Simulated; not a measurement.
# BaCd2: a trial structure relaxed

Method: DFT PBE, scalar-relativistic, plane waves, PAW.

## 1. The structure to begin with

Symmetry: Fm-3m, No. 225, cubic system. The conventional cell has a = 7.550 Å, b = 7.550 Å, c = 7.550 Å, α = 90.00°, β = 90.00°, γ = 90.00°. Ba (site symmetry m-3m) has 8 Cd at 3.27 Å as nearest neighbours. Cd (site symmetry -43m) is surrounded by 4 Ba at 3.27 Å.

Structure file:

```
Ba Cd
1.0
     0.00000    3.77477    3.77477
     3.77477    0.00000    3.77477
     3.77477    3.77477    0.00000
Ba Cd
1 2
Direct
  0.00000 0.00000 0.00000
  0.25000 0.25000 0.25000
  0.75000 0.75000 0.75000
```

A structure generator made this guess: species swapped into a database cell of K2Te (Fm-3m, No. 225), with Cd on the K sites and Ba on the Te sites. Its size is a rough estimate.

## 2. The guess as it stands, on a coarse mesh

The input, input.yaml:

```yaml
crystal:
  lattice:
    - [0.0, 3.7747666, 3.7747666]
    - [3.7747666, 0.0, 3.7747666]
    - [3.7747666, 3.7747666, 0.0]
  atoms:
    - { symbol: Ba, position: [0.0, 0.0, 0.0] }
    - { symbol: Cd, position: [0.25, 0.25, 0.25] }
    - { symbol: Cd, position: [0.75, 0.75, 0.75] }
basis:
  ecutwfc: 420
kpoints:
  mp_grid: { grid: [4, 4, 4] }
hamiltonian:
  xc: pbe
scf:
  occupations: { method: gaussian, width: 0.1 }
  lower_state_search: "off"
output:
  forces: true
  stress: true
  eigenvalues: true
```

Run with:

```console
$ dft run input.yaml --threads 1 --pin off --max-ram 2048MiB --backend cpu --events-out ev --progress --plain --runs-dir out
```

Q: Estimate wall time and peak memory on 1 thread of Arm Neoverse V1, shared host.

About 1.9 s, with a peak of 0.34 GiB.
